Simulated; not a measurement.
# Sn2Pt: the cost of one run

Program: an electronic-structure code. Level of theory: DFT PBE, scalar-relativistic, plane waves, PAW. These are calculated values, not measurements.

The COD entry's cell or inner coordinates are ideal or old and differ from later refinements, so a difference from it is no clean test against experiment.

1 further run of the same task is left out (set aside as unsound or not needed).

## 1. Starting point

The structure is cubic, space group Fm-3m (No. 225). Conventional cell: a = 6.425 Å, b = 6.425 Å, c = 6.425 Å, α = 90.00°, β = 90.00°, γ = 90.00°. Around Sn (site symmetry -43m) lie 4 Pt at 2.78 Å. Pt (site symmetry m-3m) has 8 Sn at 2.78 Å as nearest neighbours.

Structure file:

```cif
data_structure
_symmetry_space_group_name_H-M 'P 1'
_symmetry_Int_Tables_number 1
_cell_length_a 4.5432
_cell_length_b 4.5432
_cell_length_c 4.5432
_cell_angle_alpha 60.000
_cell_angle_beta 60.000
_cell_angle_gamma 60.000
_cell_volume 66.31
loop_
_atom_site_label
_atom_site_type_symbol
_atom_site_fract_x
_atom_site_fract_y
_atom_site_fract_z
_atom_site_occupancy
Sn1 Sn 0.25000 0.25000 0.25000 1
Sn2 Sn 0.75000 0.75000 0.75000 1
Pt1 Pt 0.00000 0.00000 0.00000 1
```

The structure comes from the Crystallography Open Database.

## 2. A distortion that keeps the symmetry

What differs from the listed cell: strain xx, yy, zz, yz, xz, xy = +0.3, +0.3, +0.3, +0.0, +0.0, +0.0 %.

File input.yaml:

```yaml
crystal:
  lattice:
    - [0.0, 3.222523, 3.222523]
    - [3.222523, 0.0, 3.222523]
    - [3.222523, 3.222523, 0.0]
  atoms:
    - { symbol: Sn, position: [0.25, 0.25, 0.25] }
    - { symbol: Sn, position: [0.75, 0.75, 0.75] }
    - { symbol: Pt, position: [0.0, 0.0, 0.0] }
basis:
  ecutwfc: 420
kpoints:
  mp_grid: { grid: [12, 12, 12] }
hamiltonian:
  xc: pbe
scf:
  occupations: { method: gaussian, width: 0.1 }
output:
  forces: true
  stress: true
  eigenvalues: true
  populations: true
```

Run with:

```sh
$ dft run input.yaml --threads 1 --pin off --max-ram 1331MiB --backend cpu --events-out ev --progress --plain --runs-dir out
```

Q: Estimate wall time and peak memory on 1 thread of an Arm CPU, shared host.

About 7.6 s, with a peak of 0.46 GiB.
